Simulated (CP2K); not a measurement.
# A workflow on Si2H5SF (SMILES F[SiH]([SiH3])S)

Aim: a geometry optimisation (AM1), then a structure relaxation (AM1), then a geometry optimisation (AM1), then a structure relaxation (AM1), then a structure relaxation (AM1), then a geometry optimisation (AM1) of Si2H5SF. 

The results are computed with CP2K 2026.2.

3 further runs of the same task are left out: 1 that didn't finish, 2 set aside as unsound or not needed.

## Step 1: Starting point

The species is Si2H5SF (9 atoms), meant as a singlet with charge 0. As SMILES, `F[SiH]([SiH3])S`. One bond was lengthened or shortened from a relaxed shape. The run starts from this shape.

Bond lengths: F1–Si2 1.620 Å, Si2–Si3 2.312 Å, Si2–S4 2.163 Å, Si2–H5 1.451 Å, Si3–H6 1.317 Å, Si3–H7 1.464 Å, Si3–H8 1.467 Å, S4–H9 1.325 Å. Some angles: F1–Si2–Si3 107.9°, F1–Si2–S4 104.7°, Si3–Si2–S4 114.1°, F1–Si2–H5 102.7°, Si3–Si2–H5 122.9°, S4–Si2–H5 102.7°, Si2–Si3–H6 110.3°, Si2–Si3–H7 109.6°, Si2–Si3–H8 112.1°, Si2–S4–H9 95.8°.

## Step 2: A geometry optimisation at AM1 (held atoms (6, 3), held value 1.3172 angstrom, restraint k 0.5 a.u.) (run 1)

The input, run.inp:

```
&global
    project_name run
    run_type GEO_OPT
    print_level LOW
&end global

&force_eval
    method Quickstep
    &dft
        charge 0
        multiplicity 1
        ! Quickstep
        &qs
            method AM1
            eps_default 1.0E-10
            &se
                &coulomb
                    cutoff [angstrom] 50
                    rc_range [angstrom] 0
                &end coulomb
                &exchange
                    cutoff [angstrom] 50
                    rc_range [angstrom] 0
                &end exchange
            &end se
        &end qs
        ! isolated system
        &poisson
            periodic NONE
            poisson_solver ANALYTIC
        &end poisson
        ! self-consistent field
        &scf
            scf_guess ATOMIC
            eps_scf 1.0E-06
            max_scf 100
            &diagonalization
                algorithm STANDARD
            &end diagonalization
            &mixing
                method DIRECT_P_MIXING
                alpha 0.4
            &end mixing
        &end scf
        ! extra output
        &print
            &moments
                periodic F
                reference COM
                max_moment 1
            &end moments
            &mulliken OFF
            &end mulliken
            &hirshfeld OFF
            &end hirshfeld
        &end print
    &end dft
    &subsys
        &cell
            abc [angstrom] 15.9 16.3 17.1
            periodic NONE
        &end cell
        &coord
            F     -1.885997     0.423583    -0.311470
            Si    -0.317907     0.829003    -0.289030
            Si     0.764443    -0.604437     1.166120
            S      0.324083     0.649523    -2.347200
            H     -0.361527     2.265913    -0.091850
            H      2.048910    -0.317760     1.220680
            H      0.195703    -0.462037     2.507760
            H      0.630813    -2.008047     0.759600
            H     -0.257137    -0.520997    -2.566130
        &end coord
        &topology
            &center_coordinates
            &end center_coordinates
        &end topology
        &colvar
            &distance
                atoms 6 3
            &end distance
        &end colvar
    &end subsys
&end force_eval

! ionic moves
&motion
    &geo_opt
        optimizer LBFGS
        max_iter 100
        max_force 0.001
        rms_force 6.7E-04
    &end geo_opt
    &constraint
        &collective
            colvar 1
            intermolecular T
            target [angstrom] 1.3172
            &restraint
                k 0.5
            &end restraint
        &end collective
    &end constraint
    &print
        &trajectory
            &each
                geo_opt 1
            &end each
        &end trajectory
        &forces ON
            &each
                geo_opt 1
            &end each
        &end forces
        &restart OFF
        &end restart
        &restart_history OFF
        &end restart_history
    &end print
&end motion
```

Command:

```console
$ OMP_NUM_THREADS=1 cp2k.psmp -i run.inp -o run.out
```

The log of the run:

```text
CP2K| version string:                                       CP2K version 2026.2
[...]
 GLOBAL| Method name                                                        CP2K
[...]
 GLOBAL| Run type                                                        GEO_OPT
[...]
                             - Atoms:                                          9
[...]
                             - Spherical basis functions:                     21
[...]
 Number of electrons:                                                         26
[...]
     1 P_Mix/Diag. 0.40E+00    0.0     0.82118341       -29.8871885013 -2.99E+01
[...]
  *** SCF run converged in    18 steps ***
[...]
 ENERGY| Total FORCE_EVAL ( QS ) energy [hartree]            -33.668084786307787
[...]
 OPT| Step number                                                              1
[...]
 OPT| Total energy [hartree]                                      -33.6712120604
[...]
 OPT| Step number                                                             29
[...]
 OPT| Total energy [hartree]                                      -33.6859833879
[...]
 OPT| Step number                                                             30
[...]
 OPT| Total energy [hartree]                                      -33.6859853221
[...]
 ***                    GEOMETRY OPTIMIZATION COMPLETED                      ***
[...]
     9 DIIS/Diag.  0.29E-06    0.0     0.00000062       -33.6872594952 -7.48E-12
  *** SCF run converged in     9 steps ***
  Core-core repulsion energy [eV]:                           1333.39211960154989
  Core Hamiltonian energy [eV]:                             -1485.36232526985850
  Two-electron integral energy [eV]:                        -1529.41348706275676
  Electronic energy [eV]:                                   -2250.06906880123688
  Total energy [eV]:                                         -916.67694919968710
  Atomic reference energy [eV]:                               913.40417083012551
  Heat of formation [kcal/mol]:                               -75.47206811411721
[...]
 SE_DIPOLE| Moment [Debye]          0.72268620       0.69197504      -1.48745638
 SE_DIPOLE| Derivative [a.u.]       0.00000000       0.00000000       0.00000000
 ENERGY| Total FORCE_EVAL ( QS ) energy [hartree]            -33.685985322085308
[...]
```

Run time: 1.2 s. Hardware: 1 thread of Arm Neoverse N1, shared host; peak memory 0.14 GiB.

Steps, from the record of the run:

| step | energy from the first frame kept (eV) |
| --- | --- |
| 1 | 0.0000 |
| 3 | -0.2794 |
| 5 | -0.3245 |
| 7 | -0.3619 |
| 9 | -0.3785 |
| 11 | -0.3875 |
| 13 | -0.3926 |
| 15 | -0.3954 |
| 17 | -0.3963 |
| 19 | -0.3976 |
| 21 | -0.4001 |
| 23 | -0.4006 |
| 25 | -0.4015 |
| 27 | -0.4018 |
| 29 | -0.4019 |
| 31 | -0.4020 |

After the run. Bond lengths: F1–Si2 1.618 Å, Si2–Si3 2.458 Å, Si2–S4 2.320 Å, Si2–H5 1.459 Å, Si3–H6 1.344 Å, Si3–H7 1.467 Å, Si3–H8 1.467 Å, S4–H9 1.327 Å. Some angles: F1–Si2–Si3 113.5°, F1–Si2–S4 112.3°, Si3–Si2–S4 106.2°, F1–Si2–H5 112.6°, Si3–Si2–H5 107.5°, S4–Si2–H5 104.0°, Si2–Si3–H6 108.6°, Si2–Si3–H7 107.9°, Si2–Si3–H8 107.6°, Si2–S4–H9 99.0°.

## Step 3: A geometry optimisation at AM1 (held atoms (6, 3), held value 1.3903 angstrom, restraint k 0.5 a.u.) (run 2)

The input, molecule.inp:

```
&FORCE_EVAL
 METHOD QUICKSTEP
 &DFT
  &QS
   METHOD AM1
   EPS_DEFAULT 1.0E-10
   &SE
    &COULOMB
     CUTOFF [angstrom] 50
     RC_RANGE [angstrom] 0
    &END
    &EXCHANGE
     CUTOFF [angstrom] 50
     RC_RANGE [angstrom] 0
    &END
   &END
  &END
  &POISSON
   PERIODIC NONE
   POISSON_SOLVER ANALYTIC
  &END
  &SCF
   SCF_GUESS ATOMIC
   EPS_SCF 1.0E-06
   MAX_SCF 100
   &DIAGONALIZATION
    ALGORITHM STANDARD
   &END
   &MIXING
    METHOD DIRECT_P_MIXING
    ALPHA 0.4
   &END
  &END
  &PRINT
   &MOMENTS
    PERIODIC F
    REFERENCE COM
    MAX_MOMENT 1
   &END
   &MULLIKEN OFF
   &END
   &HIRSHFELD OFF
   &END
  &END
 &END
 &SUBSYS
  &CELL
   ABC 16 16.3 17.1
   PERIODIC NONE
  &END
  &COORD
   F     -1.957280     0.407673    -0.314498
   Si    -0.389190     0.813093    -0.292058
   Si     0.693160    -0.620347     1.163092
   S      0.252800     0.633613    -2.350228
   H     -0.432810     2.250003    -0.094878
   H      2.048910    -0.317760     1.220680
   H      0.124420    -0.477947     2.504732
   H      0.559530    -2.023957     0.756572
   H     -0.328420    -0.536907    -2.569158
  &END
  &TOPOLOGY
   &CENTER_COORDINATES
   &END
  &END
  &COLVAR
   &DISTANCE
    ATOMS 6 3
   &END
  &END
 &END
&END
&MOTION
 &GEO_OPT
  OPTIMIZER LBFGS
  MAX_ITER 100
  MAX_FORCE 0.001
  RMS_FORCE 6.7E-04
 &END
 &CONSTRAINT
  &COLLECTIVE
   COLVAR 1
   INTERMOLECULAR T
   TARGET [angstrom] 1.3903
   &RESTRAINT
    K 0.5
   &END
  &END
 &END
 &PRINT
  &TRAJECTORY
   &EACH
    GEO_OPT 1
   &END
  &END
  &FORCES ON
   &EACH
    GEO_OPT 1
   &END
  &END
  &RESTART OFF
  &END
  &RESTART_HISTORY OFF
  &END
 &END
&END
&GLOBAL
 PROJECT_NAME molecule
 RUN_TYPE GEO_OPT
 PRINT_LEVEL LOW
&END
```

Command:

```console
$ OMP_NUM_THREADS=1 cp2k.psmp molecule.inp > molecule.out
```

The log of the run:

```text
CP2K| version string:                                       CP2K version 2026.2
[...]
 GLOBAL| Method name                                                        CP2K
[...]
 GLOBAL| Run type                                                        GEO_OPT
[...]
                             - Atoms:                                          9
[...]
                             - Spherical basis functions:                     21
[...]
 Number of electrons:                                                         26
[...]
     1 P_Mix/Diag. 0.40E+00    0.0     0.83243818       -29.9078651738 -2.99E+01
[...]
  *** SCF run converged in    18 steps ***
[...]
 ENERGY| Total FORCE_EVAL ( QS ) energy [hartree]            -33.674816588010124
[...]
 OPT| Step number                                                              1
[...]
 OPT| Total energy [hartree]                                      -33.6783689650
[...]
 OPT| Step number                                                             30
[...]
 OPT| Total energy [hartree]                                      -33.6910963844
[...]
 OPT| Step number                                                             31
[...]
 OPT| Total energy [hartree]                                      -33.6910984680
[...]
 ***                    GEOMETRY OPTIMIZATION COMPLETED                      ***
[...]
    11 DIIS/Diag.  0.89E-07    0.0     0.00000034       -33.6913878525 -2.22E-12
  *** SCF run converged in    11 steps ***
  Core-core repulsion energy [eV]:                           1331.52615942137049
  Core Hamiltonian energy [eV]:                             -1485.62872518793142
  Two-electron integral energy [eV]:                        -1525.37344349430896
  Electronic energy [eV]:                                   -2248.31544693508567
  Total energy [eV]:                                         -916.78928751371541
  Atomic reference energy [eV]:                               913.40417083012551
  Heat of formation [kcal/mol]:                               -78.06265138337339
[...]
 SE_DIPOLE| Moment [Debye]          0.73775098       0.66570891      -1.45063249
 SE_DIPOLE| Derivative [a.u.]       0.00000000       0.00000000       0.00000000
 ENERGY| Total FORCE_EVAL ( QS ) energy [hartree]            -33.691098468041268
[...]
```

It took 1.2 s on 1 thread of Arm Neoverse N1, shared host; peak memory 0.14 GiB.

Steps, from the record of the run:

| step | energy from the first frame kept (eV) |
| --- | --- |
| 1 | 0.0000 |
| 3 | -0.2384 |
| 5 | -0.2678 |
| 7 | -0.2889 |
| 9 | -0.3204 |
| 11 | -0.3288 |
| 13 | -0.3328 |
| 15 | -0.3375 |
| 17 | -0.3393 |
| 19 | -0.3408 |
| 21 | -0.3424 |
| 23 | -0.3444 |
| 25 | -0.3454 |
| 27 | -0.3459 |
| 29 | -0.3462 |
| 31 | -0.3464 |
| 32 | -0.3464 |

After the run. Bond lengths: F1–Si2 1.618 Å, Si2–Si3 2.456 Å, Si2–S4 2.319 Å, Si2–H5 1.460 Å, Si3–H6 1.403 Å, Si3–H7 1.467 Å, Si3–H8 1.467 Å, S4–H9 1.327 Å. Some angles: F1–Si2–Si3 113.3°, F1–Si2–S4 112.5°, Si3–Si2–S4 106.2°, F1–Si2–H5 112.8°, Si3–Si2–H5 107.4°, S4–Si2–H5 103.9°, Si2–Si3–H6 108.3°, Si2–Si3–H7 108.5°, Si2–Si3–H8 108.1°, Si2–S4–H9 99.0°.

## Step 4: A geometry optimisation at AM1 (held atoms (6, 3), held value 1.4635 angstrom, restraint k 0.5 a.u.) (run 3)

The input, run.inp:

```
&GLOBAL
   PROJECT_NAME run
   RUN_TYPE GEO_OPT
   PRINT_LEVEL LOW
&END GLOBAL
&MOTION
   &GEO_OPT
      OPTIMIZER LBFGS
      MAX_ITER 100
      MAX_FORCE 0.001
      RMS_FORCE 6.7E-04
   &END GEO_OPT
   &CONSTRAINT
      &COLLECTIVE
         COLVAR 1
         INTERMOLECULAR T
         TARGET [angstrom] 1.4635
         &RESTRAINT
            K 0.5
         &END RESTRAINT
      &END COLLECTIVE
   &END CONSTRAINT
   &PRINT
      &TRAJECTORY
         &EACH
            GEO_OPT 1
         &END EACH
      &END TRAJECTORY
      &FORCES ON
         &EACH
            GEO_OPT 1
         &END EACH
      &END FORCES
      &RESTART OFF
      &END RESTART
      &RESTART_HISTORY OFF
      &END RESTART_HISTORY
   &END PRINT
&END MOTION
&FORCE_EVAL
   METHOD QUICKSTEP
   &DFT
      CHARGE 0
      MULTIPLICITY 1
      &QS
         METHOD AM1
         EPS_DEFAULT 1.0E-10
         &SE
            &COULOMB
               CUTOFF [angstrom] 50
               RC_RANGE [angstrom] 0
            &END COULOMB
            &EXCHANGE
               CUTOFF [angstrom] 50
               RC_RANGE [angstrom] 0
            &END EXCHANGE
         &END SE
      &END QS
      &POISSON
         PERIODIC NONE
         POISSON_SOLVER ANALYTIC
      &END POISSON
      &SCF
         SCF_GUESS ATOMIC
         EPS_SCF 1.0E-06
         MAX_SCF 100
         &DIAGONALIZATION
            ALGORITHM STANDARD
         &END DIAGONALIZATION
         &MIXING
            METHOD DIRECT_P_MIXING
            ALPHA 0.4
         &END MIXING
      &END SCF
      &PRINT
         &MOMENTS
            PERIODIC F
            REFERENCE COM
            MAX_MOMENT 1
         &END MOMENTS
         &MULLIKEN OFF
         &END MULLIKEN
         &HIRSHFELD OFF
         &END HIRSHFELD
      &END PRINT
   &END DFT
   &SUBSYS
      &CELL
         ABC [angstrom] 16.1 16.3 17.1
         PERIODIC NONE
      &END CELL
      &COORD
         F     -2.028661     0.391742    -0.317530
         Si    -0.460571     0.797162    -0.295090
         Si     0.621779    -0.636278     1.160060
         S      0.181419     0.617682    -2.353260
         H     -0.504191     2.234072    -0.097910
         H      2.048910    -0.317760     1.220680
         H      0.053039    -0.493878     2.501700
         H      0.488149    -2.039888     0.753540
         H     -0.399801    -0.552838    -2.572190
      &END COORD
      &TOPOLOGY
         &CENTER_COORDINATES
         &END CENTER_COORDINATES
      &END TOPOLOGY
      &COLVAR
         &DISTANCE
            ATOMS 6 3
         &END DISTANCE
      &END COLVAR
   &END SUBSYS
&END FORCE_EVAL
```

Command:

```console
$ OMP_NUM_THREADS=1 cp2k.psmp -i run.inp > run.out 2>&1
```

The log of the run:

```text
CP2K| version string:                                       CP2K version 2026.2
[...]
 GLOBAL| Method name                                                        CP2K
[...]
 GLOBAL| Run type                                                        GEO_OPT
[...]
                             - Atoms:                                          9
[...]
                             - Spherical basis functions:                     21
[...]
 Number of electrons:                                                         26
[...]
     1 P_Mix/Diag. 0.40E+00    0.0     0.84273780       -29.9243251552 -2.99E+01
[...]
  *** SCF run converged in    18 steps ***
[...]
 ENERGY| Total FORCE_EVAL ( QS ) energy [hartree]            -33.677070184511678
[...]
 OPT| Step number                                                              1
[...]
 OPT| Total energy [hartree]                                      -33.6851873779
[...]
 OPT| Step number                                                             30
[...]
 OPT| Total energy [hartree]                                      -33.6927529114
[...]
 OPT| Step number                                                             31
[...]
 OPT| Total energy [hartree]                                      -33.6927533261
[...]
 ***                    GEOMETRY OPTIMIZATION COMPLETED                      ***
[...]
     9 DIIS/Diag.  0.25E-06    0.0     0.00000082       -33.6927534497 -5.20E-11
  *** SCF run converged in     9 steps ***
  Core-core repulsion energy [eV]:                           1329.73618208378048
  Core Hamiltonian energy [eV]:                             -1485.87597936719044
  Two-electron integral energy [eV]:                        -1521.37330004237492
  Electronic energy [eV]:                                   -2246.56262938837790
  Total energy [eV]:                                         -916.82644730459742
  Atomic reference energy [eV]:                               913.40417083012551
  Heat of formation [kcal/mol]:                               -78.91957658632543
[...]
 SE_DIPOLE| Moment [Debye]          0.73913473       0.68793629      -1.42775723
 SE_DIPOLE| Derivative [a.u.]       0.00000000       0.00000000       0.00000000
 ENERGY| Total FORCE_EVAL ( QS ) energy [hartree]            -33.692753326089168
[...]
```

Wall time 1.2 s (1 thread of Arm Neoverse N1, shared host); peak memory 0.14 GiB.

Steps, from the record of the run:

| step | energy from the first frame kept (eV) |
| --- | --- |
| 1 | 0.0000 |
| 3 | -0.0874 |
| 5 | -0.1302 |
| 7 | -0.1669 |
| 9 | -0.1845 |
| 11 | -0.1883 |
| 13 | -0.1949 |
| 15 | -0.1983 |
| 17 | -0.1991 |
| 19 | -0.2001 |
| 21 | -0.2033 |
| 23 | -0.2044 |
| 25 | -0.2049 |
| 27 | -0.2057 |
| 29 | -0.2058 |
| 31 | -0.2059 |
| 32 | -0.2059 |

After the run. Bond lengths: F1–Si2 1.618 Å, Si2–Si3 2.452 Å, Si2–S4 2.318 Å, Si2–H5 1.458 Å, Si3–H6 1.464 Å, Si3–H7 1.466 Å, Si3–H8 1.465 Å, S4–H9 1.327 Å. Some angles: F1–Si2–Si3 113.8°, F1–Si2–S4 112.6°, Si3–Si2–S4 106.3°, F1–Si2–H5 112.5°, Si3–Si2–H5 107.2°, S4–Si2–H5 103.8°, Si2–Si3–H6 107.4°, Si2–Si3–H7 109.2°, Si2–Si3–H8 108.7°, Si2–S4–H9 99.3°.

(Part 1 of 2 ends here.)
